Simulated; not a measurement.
**KRu2: from a guess to a relaxed structure**

Where does this trial cell of KRu2 go when cell and atoms are let free?

Program: an electronic-structure code. Level of theory: DFT PBE, scalar-relativistic, plane waves, PAW. These are calculated values, not measurements.

## (1) The structure to begin with

It takes space group P6mm (No. 183, hexagonal). The conventional cell has a = 4.132 Å, b = 4.132 Å, c = 9.771 Å, α = 90.00°, β = 90.00°, γ = 120.00°. K (site symmetry 6mm) is surrounded by 1 K at 2.77 Å and 1 Ru at 2.85 Å. K (site symmetry 6mm) is surrounded by 6 Ru at 2.07 Å. Ru (site symmetry 2mm) has 4 Ru at 2.07 Å and 2 K at 2.07 Å in its first shell of neighbours. Ru (site symmetry 6mm) has 1 K at 2.85 Å in its first shell of neighbours.

Coordinates:

```xyz
6
Lattice="4.1321 0.0000 0.0000 -2.0661 3.5785 0.0000 0.0000 0.0000 9.7705" Properties=species:S:1:pos:R:3 pbc="T T T"
K     0.0000    0.0000    2.2617
K     0.0000    0.0000    5.0366
Ru    2.0661    0.0000    5.1427
Ru   -1.0330    1.7893    5.1427
Ru    1.0330    1.7893    5.1427
Ru    0.0000    0.0000    9.1848
```

A structure generator made this guess: random cell by space group and Wyckoff sites (P6mm, No. 183). The dimensions are guesses.

## (2) A first look at the guess

Contents of input.yaml:

```yaml
crystal:
  lattice:
    - [4.13211329, 0.0, 0.0]
    - [-2.06605664, 3.57851508, 0.0]
    - [0.0, 0.0, 9.77051583]
  atoms:
    - { symbol: K, position: [0.0, 0.0, 0.23148141] }
    - { symbol: K, position: [0.0, 0.0, 0.51548906] }
    - { symbol: Ru, position: [0.5, 0.0, 0.52634677] }
    - { symbol: Ru, position: [0.0, 0.5, 0.52634677] }
    - { symbol: Ru, position: [0.5, 0.5, 0.52634677] }
    - { symbol: Ru, position: [0.0, 0.0, 0.94004992] }
basis:
  ecutwfc: 420
kpoints:
  mp_grid: { grid: [6, 6, 2] }
hamiltonian:
  xc: pbe
scf:
  occupations: { method: gaussian, width: 0.1 }
  lower_state_search: "off"
output:
  forces: true
  stress: true
  eigenvalues: true
```

The run is started by

```sh
> dft run input.yaml --threads 1 --pin off --max-ram 2560MiB --backend cpu --events-out ev --progress --plain --runs-dir out
```

What it wrote (excerpt; [...] marks lines left out):

```text
Warning: RAYON_NUM_THREADS=1 ignored (pool sized by the plan → 1); use --threads N
[...]
Pseudopotentials: kind: paw
Pseudopotential: K, paw, valence charge 9, recommended cutoff 420 eV (normal), K.paw
Pseudopotential: Ru, paw, valence charge 16, recommended cutoff 420 eV (normal), Ru.paw
Functional definition: PBE
[...]
Crystal: 6 atoms, lattice volume = 144.475 Å³
Basis set: ecut = 420 eV, 2805 PW (Γ), exchange–correlation on 60×60×144 points (8 copies of the dense FFT grid, shifted against one another)
Bands: 50, of which v1, the nominal top of the filled ones, is band 41 counted from 1 (40 counted from 0)
Symmetry: 12 space group operations
Space group: P6mm (ITA 183), of the structure as read, at distance tolerance 5.2e-5 Å
[...]
SCF converged after 13 iterations
Free energy (F): -26554.037860 eV
[...]
E sigma→0 (E₀):  -26553.993859 eV
Entropy (-TS):   -0.088003 eV (-14.667 meV/atom)
Fermi energy:    10.381108 eV
[...]
--- Forces (eV/Å), atoms counted from 1 ---
  atom   1  K     -0.00000000    -0.00000000    -0.70950919
  atom   2  K     -0.00000000     0.00000000    -1.04625031
  atom   3  Ru     0.00000000    -0.00000000     0.83997546
  atom   4  Ru     0.00000000     0.00000000     0.83997546
  atom   5  Ru     0.00000000     0.00000000     0.83997546
  atom   6  Ru    -0.00000000    -0.00000000    -0.76409528
[...]
--- Stress (GPa, compression-positive) ---
      114.591810      -0.000000       0.000000
       -0.000000     114.591810      -0.000000
        0.000000      -0.000000       2.074931
  P = ⅓ Tr σ = 77.0862 GPa (770.862 kbar)
--- Band table (eV; the first three rows and the last of 14) ---
[...]
```

Run time: 13 s. Hardware: 1 thread of Intel Xeon Platinum 8488C (Sapphire Rapids), shared host; peak memory 0.41 GiB.

The probe gives pressure 77.1 GPa, largest force 1.05 eV/Å, gap on this mesh none (metal). A guess like this is first relaxed loosely on the coarse mesh.

## (3) A loose first relaxation

Edit input.yaml of step 2 so:

```diff
@@ -25 +25,6 @@
   eigenvalues: true
+relax:
+  adjacent_minimum: "off"
+  f_tol: 0.04
+  max_steps: 70
+  cell: { stress_tol: 0.4 }
```

The run is started by

```sh
> dft run input.yaml --threads 1 --pin off --max-ram 2560MiB --backend cpu --events-out ev --progress --plain --runs-dir out
```

What it wrote:

```text
Warning: RAYON_NUM_THREADS=1 ignored (pool sized by the plan → 1); use --threads N
Engine: dft, x86_64-unknown-linux-gnu
[... 4 set-up lines as earlier in the session ...]
  parameter kappa = 0.804
  parameter beta = 0.06672455060314922
  exchange = pbe_x(kappa = kappa, mu = beta*pi^2/3)
  correlation = pbe_c(beta = beta)
Crystal: 6 atoms, lattice volume = 144.475 Å³
Basis set: ecut = 420 eV, 2805 PW (Γ), exchange–correlation on 60×60×144 points (8 copies of the dense FFT grid, shifted against one another)
Bands: 50, of which v1, the nominal top of the filled ones, is band 41 counted from 1 (40 counted from 0)
[... 2 set-up lines as earlier in the session ...]
k-points: 14 of 72
Non-local potential: K, projectors of the file, l = 0: 3, l = 1: 2, l = 2: 2
Non-local potential: Ru, projectors of the file, l = 0: 3, l = 1: 2, l = 2: 2, l = 3: 1
PAW form: soft (Blöchl's): semilocal exchange-correlation on the pseudo side does not see the compensation charge
PAW one-centre angular grid: K, 110 points (default); XC on 64 Gauss nodes
PAW one-centre angular grid: Ru, 590 points (default); XC on 64 Gauss nodes
Initial density: superposition of atomic densities (neutral atoms: chi_scale 0, normalization atom), corrected by the library's trained network
Initial wavefunctions: pseudopotential atomic-orbital guess
Functional: x = pbe(κ = 0.804, μ = 0.2195149727645171), c = pbe(β = 0.06672455060314922)
SCF iter   1: F=—  HF=-26554.401199 eV  |F-HF|=—  |Δ(HF+E_count)|=         —  Δρ=5.31e-2  dr2=1.45e1  ethr=1.77e-3  ⟨swp⟩=7.4  Hψ=3244  notcnv=0
preconditioner: auto → LDOS  [metal: Δε(μ)=0.032 eV  Ē_g=8.851 eV  σ=0.100 eV  W_gap=0.18  n_scr=36 (ndim 8)  ℏωp=21.0 eV  f_vac=0.216  D(μ)=20.11/eV (n_scr^D=308)  β→1.0]
SCF iter   2: F=—  HF=-26554.599578 eV  |F-HF|=—  |Δ(HF+E_count)|=   1.98e-1  Δρ=6.08e-2  dr2=3.97e0  ethr=1.77e-3  ⟨swp⟩=3.0  Hψ=1507  notcnv=0  defer=27
SCF iter   3: F=—  HF=-26554.080264 eV  |F-HF|=—  |Δ(HF+E_count)|=   5.19e-1  Δρ=1.98e-2  dr2=3.74e-1  ethr=1.77e-3  ⟨swp⟩=2.1  Hψ=1272  notcnv=0  defer=31
SCF iter   4: F=—  HF=-26554.033698 eV  |F-HF|=—  |Δ(HF+E_count)|=   4.66e-2  Δρ=6.93e-3  dr2=7.21e-2  ethr=4.56e-4  ⟨swp⟩=2.8  Hψ=1215  notcnv=0  defer=31
SCF iter   5: F=—  HF=-26554.033318 eV  |F-HF|=—  |Δ(HF+E_count)|=   3.81e-4  Δρ=2.89e-3  dr2=1.20e-2  ethr=8.79e-5  ⟨swp⟩=2.2  Hψ=878  notcnv=0  defer=31
SCF iter   6: F=—  HF=-26554.036913 eV  |F-HF|=—  |Δ(HF+E_count)|=   3.60e-3  Δρ=1.17e-3  dr2=5.00e-3  ethr=1.46e-5  ⟨swp⟩=2.0  Hψ=1025  notcnv=0  defer=31
SCF iter   7: F=—  HF=-26554.037784 eV  |F-HF|=—  |Δ(HF+E_count)|=   8.71e-4  Δρ=5.18e-4  dr2=1.40e-3  ethr=6.10e-6  ⟨swp⟩=2.0  Hψ=877  notcnv=0  defer=31
SCF iter   8: F=—  HF=-26554.037902 eV  |F-HF|=—  |Δ(HF+E_count)|=   1.18e-4  Δρ=3.31e-4  dr2=7.82e-4  ethr=1.71e-6  ⟨swp⟩=1.7  Hψ=717  notcnv=0  defer=29
SCF iter   9: F=—  HF=-26554.037905 eV  |F-HF|=—  |Δ(HF+E_count)|=   2.91e-6  Δρ=1.94e-4  dr2=2.15e-4  ethr=9.54e-7  ⟨swp⟩=1.0  Hψ=671  notcnv=0  defer=29
SCF iter  10: F=—  HF=-26554.037897 eV  |F-HF|=—  |Δ(HF+E_count)|=   8.13e-6  Δρ=4.08e-5  dr2=2.18e-6  ethr=2.62e-7  ⟨swp⟩=1.0  Hψ=671  notcnv=0  defer=29
SCF iter  11: F=—  HF=-26554.037860 eV  |F-HF|=—  |Δ(HF+E_count)|=   3.63e-5  Δρ=1.79e-5  dr2=7.47e-7  ethr=2.65e-9  ⟨swp⟩=2.0  Hψ=1175  notcnv=0  defer=27
SCF iter  12: F=—  HF=-26554.037860 eV  |F-HF|=—  |Δ(HF+E_count)|=   5.03e-8  Δρ=1.81e-5  dr2=3.14e-7  ethr=9.11e-10  ⟨swp⟩=2.0  Hψ=969  notcnv=0  defer=27
SCF iter  13: F=-26554.037860 eV  HF=-26554.037860 eV  |F-HF|=8.42e-9  |Δ(HF+E_count)|=   5.84e-9  Δρ=5.60e-6  dr2=3.07e-8  ethr=1.22e-10  ⟨swp⟩=9.9  Hψ=3042  notcnv=0
SCF 1 converged in 13 iterations: F = -26554.037860 eV  dr2 = 3.07e-8
relax step   1: F+E_penalty+E_count = -26554.03786024 eV  Δ(F+E_penalty+E_count) = +0.000e0 eV  max|allowed force component| = 1.046e0 eV/Å  Δτ_max = 0.0000 Å  P = +77.086 GPa  Ω = 144.475 Å³  (13 SCF iters, dr2 threshold 1.00e-7 eV, accepted)
[... from here on, the SCF cycles and remarks between the steps are left out ...]
relax step   2: F+E_penalty+E_count = -26562.16860493 eV  Δ(F+E_penalty+E_count) = -8.131e0 eV  max|allowed force component| = 7.872e-1 eV/Å  Δτ_max = 0.0126 Å  P = +46.592 GPa  Ω = 159.057 Å³  energy of the carried Pulay correction = -4.605e-3 eV  (11 SCF iters, dr2 threshold 6.00e-7 eV, accepted)
relax step   3: F+E_penalty+E_count = -26567.31531614 eV  Δ(F+E_penalty+E_count) = -5.147e0 eV  max|allowed force component| = 8.106e-1 eV/Å  Δτ_max = 0.0361 Å  P = +26.773 GPa  Ω = 174.287 Å³  energy of the carried Pulay correction = -8.967e-3 eV  (12 SCF iters, dr2 threshold 6.00e-7 eV, accepted)
relax step   4: F+E_penalty+E_count = -26570.35262355 eV  Δ(F+E_penalty+E_count) = -3.037e0 eV  max|allowed force component| = 9.108e-1 eV/Å  Δτ_max = 0.0724 Å  P = +13.279 GPa  Ω = 189.796 Å³  energy of the carried Pulay correction = -1.301e-2 eV  (12 SCF iters, dr2 threshold 6.00e-7 eV, accepted)
relax step   5: F+E_penalty+E_count = -26572.00329325 eV  Δ(F+E_penalty+E_count) = -1.651e0 eV  max|allowed force component| = 1.277e0 eV/Å  Δτ_max = 0.1919 Å  P = +4.558 GPa  Ω = 200.599 Å³  energy of the carried Pulay correction = -1.561e-2 eV  (12 SCF iters, dr2 threshold 6.00e-7 eV, accepted)
relax step   6: F+E_penalty+E_count = -26572.86501220 eV  Δ(F+E_penalty+E_count) = -8.617e-1 eV  max|allowed force component| = 1.772e0 eV/Å  Δτ_max = 0.1951 Å  P = +0.778 GPa  Ω = 203.187 Å³  energy of the carried Pulay correction = -1.621e-2 eV  (10 SCF iters, dr2 threshold 6.00e-7 eV, accepted)
relax step   7: F+E_penalty+E_count = -26573.76197811 eV  Δ(F+E_penalty+E_count) = -8.970e-1 eV  max|allowed force component| = 2.303e0 eV/Å  Δτ_max = 0.1952 Å  P = -1.116 GPa  Ω = 202.268 Å³  energy of the carried Pulay correction = -1.600e-2 eV  (10 SCF iters, dr2 threshold 6.00e-7 eV, accepted)
relax step   8: F+E_penalty+E_count = -26574.93445430 eV  Δ(F+E_penalty+E_count) = -1.172e0 eV  max|allowed force component| = 2.855e0 eV/Å  Δτ_max = 0.1951 Å  P = -2.601 GPa  Ω = 200.693 Å³  energy of the carried Pulay correction = -1.563e-2 eV  (13 SCF iters, dr2 threshold 6.00e-7 eV, accepted)
relax step   9: F+E_penalty+E_count = -26576.39048622 eV  Δ(F+E_penalty+E_count) = -1.456e0 eV  max|allowed force component| = 3.330e0 eV/Å  Δτ_max = 0.1955 Å  P = -3.270 GPa  Ω = 197.896 Å³  energy of the carried Pulay correction = -1.497e-2 eV  (9 SCF iters, dr2 threshold 6.00e-7 eV, accepted)
relax step  10: F+E_penalty+E_count = -26578.04888421 eV  Δ(F+E_penalty+E_count) = -1.658e0 eV  max|allowed force component| = 3.474e0 eV/Å  Δτ_max = 0.1959 Å  P = -3.160 GPa  Ω = 194.498 Å³  energy of the carried Pulay correction = -1.416e-2 eV  (9 SCF iters, dr2 threshold 6.00e-7 eV, accepted)
relax step  11: F+E_penalty+E_count = -26580.10789187 eV  Δ(F+E_penalty+E_count) = -2.059e0 eV  max|allowed force component| = 3.354e0 eV/Å  Δτ_max = 0.1950 Å  P = -5.388 GPa  Ω = 197.270 Å³  energy of the carried Pulay correction = -1.482e-2 eV  (10 SCF iters, dr2 threshold 6.00e-7 eV, accepted)
relax step  12: F+E_penalty+E_count = -26581.88088872 eV  Δ(F+E_penalty+E_count) = -1.773e0 eV  max|allowed force component| = 2.330e0 eV/Å  Δτ_max = 0.1948 Å  P = -3.902 GPa  Ω = 195.926 Å³  energy of the carried Pulay correction = -1.450e-2 eV  (9 SCF iters, dr2 threshold 6.00e-7 eV, accepted)
relax step  13: F+E_penalty+E_count = -26583.33616140 eV  Δ(F+E_penalty+E_count) = -1.455e0 eV  max|allowed force component| = 1.458e0 eV/Å  Δτ_max = 0.1953 Å  P = -0.242 GPa  Ω = 194.400 Å³  energy of the carried Pulay correction = -1.414e-2 eV  (9 SCF iters, dr2 threshold 6.00e-7 eV, accepted)
relax step  14: F+E_penalty+E_count = -26583.78832278 eV  Δ(F+E_penalty+E_count) = -4.522e-1 eV  max|allowed force component| = 1.058e0 eV/Å  Δτ_max = 0.1950 Å  P = +0.864 GPa  Ω = 195.246 Å³  energy of the carried Pulay correction = -1.434e-2 eV  (9 SCF iters, dr2 threshold 6.00e-7 eV, accepted)
relax step  15: F+E_penalty+E_count = -26584.03893013 eV  Δ(F+E_penalty+E_count) = -2.506e-1 eV  max|allowed force component| = 6.643e-1 eV/Å  Δτ_max = 0.1950 Å  P = +1.146 GPa  Ω = 197.880 Å³  energy of the carried Pulay correction = -1.497e-2 eV  (9 SCF iters, dr2 threshold 6.00e-7 eV, accepted)
relax step  16: F+E_penalty+E_count = -26584.19592175 eV  Δ(F+E_penalty+E_count) = -1.570e-1 eV  max|allowed force component| = 2.806e-1 eV/Å  Δτ_max = 0.1965 Å  P = +0.281 GPa  Ω = 203.583 Å³  energy of the carried Pulay correction = -1.630e-2 eV  (9 SCF iters, dr2 threshold 6.00e-7 eV, accepted)
relax step  17: F+E_penalty+E_count = -26584.26289645 eV  Δ(F+E_penalty+E_count) = -6.697e-2 eV  max|allowed force component| = 2.531e-1 eV/Å  Δτ_max = 0.1951 Å  P = +0.661 GPa  Ω = 210.408 Å³  energy of the carried Pulay correction = -1.784e-2 eV  (9 SCF iters, dr2 threshold 6.00e-7 eV, accepted)
relax step  18: F+E_penalty+E_count = -26584.26902158 eV  Δ(F+E_penalty+E_count) = -6.125e-3 eV  max|allowed force component| = 7.653e-2 eV/Å  Δτ_max = 0.0629 Å  P = -0.294 GPa  Ω = 218.324 Å³  energy of the carried Pulay correction = -1.955e-2 eV  (9 SCF iters, dr2 threshold 6.00e-7 eV, accepted)
relax step  19: F+E_penalty+E_count = -26584.27474034 eV  Δ(F+E_penalty+E_count) = -5.719e-3 eV  max|allowed force component| = 3.443e-2 eV/Å  Δτ_max = 0.0321 Å  P = +0.019 GPa  Ω = 214.850 Å³  energy of the carried Pulay correction = -1.881e-2 eV  (8 SCF iters, dr2 threshold 4.62e-7 eV, accepted)
relax step  20: F+E_penalty+E_count = -26584.57782725 eV  Δ(F+E_penalty+E_count) = -3.031e-1 eV  max|allowed force component| = 4.039e-2 eV/Å  Δτ_max = 0.0000 Å  P = +2.357 GPa  Ω = 214.850 Å³  stress off target by 3.01e0 GPa  SCF on the basis re-selected at this cell (its energy is not comparable with the rows above)  (9 SCF iters)
relax step  21: F+E_penalty+E_count = -26584.65346315 eV  Δ(F+E_penalty+E_count) = -7.564e-2 eV  max|allowed force component| = 5.584e-2 eV/Å  Δτ_max = 0.0577 Å  P = +0.781 GPa  Ω = 224.184 Å³  energy of the carried Pulay correction = -1.637e-3 eV  (10 SCF iters, dr2 threshold 6.00e-7 eV, accepted)
relax step  22: F+E_penalty+E_count = -26584.67635901 eV  Δ(F+E_penalty+E_count) = -2.290e-2 eV  max|allowed force component| = 2.387e-2 eV/Å  Δτ_max = 0.1062 Å  P = +0.070 GPa  Ω = 234.101 Å³  energy of the carried Pulay correction = -4.141e-3 eV  (9 SCF iters, dr2 threshold 6.00e-7 eV, accepted)
relax step  23: F+E_penalty+E_count = -26584.67737346 eV  Δ(F+E_penalty+E_count) = -1.014e-3 eV  max|allowed force component| = 7.275e-3 eV/Å  Δτ_max = 0.0412 Å  P = -0.033 GPa  Ω = 237.344 Å³  energy of the carried Pulay correction = -5.143e-3 eV  (10 SCF iters, accepted)
relax step  24: F+E_penalty+E_count = -26584.68166433 eV  Δ(F+E_penalty+E_count) = -4.291e-3 eV  max|allowed force component| = 7.069e-3 eV/Å  Δτ_max = 0.0000 Å  P = -0.042 GPa  Ω = 237.344 Å³  stress off target by 9.32e-2 GPa  SCF on the basis re-selected at this cell (its energy is not comparable with the rows above)  (8 SCF iters)
basis re-selected at this cell: Δ(F+E_penalty+E_count) = -4.291e-3 eV, ΔP = -0.009 GPa vs the last step (what re-selecting the basis moved, of the pressure what is left beyond the Pulay correction that the steps carried, after the strain that the cell walked since its last selection, with what the two solves' SCF thresholds leave and, on support functions, any second-order correction that the steps lacked; it is no measure of the basis error at this ecutwfc). The dense FFT grid was sized anew with the basis: this SCF ran on 36×36×75 points, the steps before it on 36×36×72, so part of this shift can come from that change (see relax.cell in the input reference). This SCF's stress stands 9.32e-2 GPa from its target on what of the cell is left free (relax.cell.stress_tol is 4.00e-1 GPa) and its largest allowed force component is 7.07e-3 eV/Å (relax.f_tol is 4.00e-2 eV/Å): within both
SCF converged after 8 iterations
Free energy (F): -26584.681664 eV
Harris-Foulkes:  -26584.681664 eV  (|F-HF|=1.82e-9)
Internal energy: -26584.641099 eV  (E = F + TS)
E sigma→0 (E₀):  -26584.661382 eV
Entropy (-TS):   -0.040565 eV (-6.761 meV/atom)
Fermi energy:    5.594206 eV
--- Per-component energies (eV) ---
  E_band       = -1532.365806
  E_kinetic    = 2560.890266
  E_local      = -26118.963059  (includes V_loc(G=0)·N_el)
  E_nonlocal   = 1405.117773
  E_hartree    = 11423.411111
  E_xc         = -1025.251038
  E_vxc        = -1276.588362  (∫ρ·V_xc dr)
  E_paw        = -15409.606522  (= ΣΔE_a)
  E_vpaw       = -949.652653  (= ΣTr[D̂ρ^β])
  E_aug_tail   = -0.000695  (compensation charges beyond the density's cutoff)
  E_ewald      = 579.761065
  E_smearing   = -0.040565  (= −TS)
  E_closure    = -0.000000  (closes the sum)
  Σ components = -26584.681664   (vs F -26584.681664, Δ=0.00e0)
--- Forces (eV/Å), atoms counted from 1 ---
  atom   1  K     -0.00000000    -0.00000000    -0.00708379
  atom   2  K     -0.00000000    -0.00000000    -0.00468492
  atom   3  Ru     0.00000000    -0.00000000     0.00452087
  atom   4  Ru    -0.00000000     0.00000000     0.00452087
  atom   5  Ru     0.00000000     0.00000000     0.00452087
  atom   6  Ru    -0.00000000    -0.00000000    -0.00187979
  max |Σ_I F_I| component: 8.59e-5 eV/Å
--- Stress (GPa, compression-positive) ---
       -0.093217       0.000000      -0.000000
        0.000000      -0.093217      -0.000000
       -0.000000      -0.000000       0.059347
  P = ⅓ Tr σ = -0.0424 GPa (-0.424 kbar)
--- Band table (eV; the first three rows and the last of 14) ---
  k-point 0: bands = ["-67.2518", "-67.0102", "-67.0102", "-66.8139", "-38.1907", "-37.7570", "-37.7570", "-36.9367", "-36.8451", "-36.8451", "-36.7989", "-36.7406", "-36.7406", "-36.6544", "-36.5536", "-36.5536", "-26.3007", "-25.2580", "-9.7954", "-9.7954", "-9.7602", "-8.7881", "-8.7500", "-8.7500", "-0.6148", "0.1944", "0.3306", "0.3306", "1.4409", "2.7101", "2.7101", "2.9936", "3.6460", "3.6460", "3.9437", "4.3218", "4.3218", "4.8011", "5.1374", "5.4029", "5.4029", "5.9273", "6.5640", "6.5640", "7.5711", "7.5711", "7.7529", "8.9619", "9.0547", "9.2660"]
[... 3 lines left out ...]
--- Relaxed structure (22 steps of the walk, 22 accepted, 2 SCFs on fresh bases) ---
  F+E_penalty+E_count = -26584.68166433 eV   max|allowed force component| = 7.069e-3 eV/Å   (the final SCF, on the basis selected at the relaxed cell)
  cell:  # Å, volume = 237.3439 Å³
    - [4.952996592964479, -3.4602314848641865e-9, 1.7316746406725755e-16]
    - [-2.476498293485591, 4.289420876095127, -8.746490963412286e-17]
    - [4.094600825939077e-16, -2.4059031540455217e-18, 11.171499041651211]
  atoms:
    - { symbol: K, position: [-6.26849619518214e-17, -5.05673131329956e-26, 0.02680816540798543] }
    - { symbol: K, position: [-1.9307932583037732e-17, -1.5575511753929418e-26, 0.4524465521147515] }
    - { symbol: Ru, position: [0.5, 6.317588909825228e-26, 0.6790546151991557] }
    - { symbol: Ru, position: [-2.819086281134426e-17, 0.5, 0.6790546151991557] }
    - { symbol: Ru, position: [0.5, 0.5000000000000001, 0.6790546151991557] }
    - { symbol: Ru, position: [-5.83159008595028e-17, -4.7042836369900057e-26, 0.7496421368797955] }
```

Run time: 5.1 min. Hardware: 1 thread of Intel Xeon Platinum 8488C (Sapphire Rapids), shared host; peak memory 0.51 GiB.

Relaxation path:

```
step  E - E(step 1) (eV/cell)  largest force component (eV/Å)  pressure (GPa)  volume (Å³)
   1                   0.0000                          1.0463           77.09       144.47
   2                  -8.1307                          0.7872           46.59       159.06
   3                 -13.2775                          0.8106           26.77       174.29
   4                 -16.3148                          0.9108           13.28       189.80
   5                 -17.9654                          1.2774            4.56       200.60
   6                 -18.8272                          1.7715            0.78       203.19
   7                 -19.7241                          2.3030           -1.12       202.27
   8                 -20.8966                          2.8554           -2.60       200.69
   9                 -22.3526                          3.3302           -3.27       197.90
  10                 -24.0110                          3.4737           -3.16       194.50
  11                 -26.0700                          3.3541           -5.39       197.27
  12                 -27.8430                          2.3304           -3.90       195.93
  13                 -29.2983                          1.4578           -0.24       194.40
  14                 -29.7505                          1.0579            0.86       195.25
  15                 -30.0011                          0.6643            1.15       197.88
  16                 -30.1581                          0.2806            0.28       203.58
  17                 -30.2250                          0.2531            0.66       210.41
  18                 -30.2312                          0.0765           -0.29       218.32
  19                 -30.2369                          0.0344            0.02       214.85
  20                 -30.5400                          0.0404            2.36       214.85
  21                 -30.6156                          0.0558            0.78       224.18
  22                 -30.6385                          0.0239            0.07       234.10
  23                 -30.6395                          0.0073           -0.03       237.34
  24                 -30.6438                          0.0071           -0.04       237.34
```

Step 1 is the start. Steps 20, 24 each repeat the geometry before them on a plane-wave basis chosen anew, so the energy can jump there without any move.

|  | before | after | change |
| --- | --- | --- | --- |
| a (Å) | 4.132 | 4.953 | +19.9 % |
| b (Å) | 4.132 | 4.953 | +19.9 % |
| c (Å) | 9.771 | 11.171 | +14.3 % |
| volume (Å³/atom) | 24.08 | 39.56 | +64.3 % |
| shortest distance (Å) | 2.066 | 2.476 | +19.9 % |
| space group (0.01 Å) | P6mm | P6mm | same |

The run keeps the 12 symmetry operations of the start, so it could not have lowered the symmetry.

(Continued in part 2 of 3.)
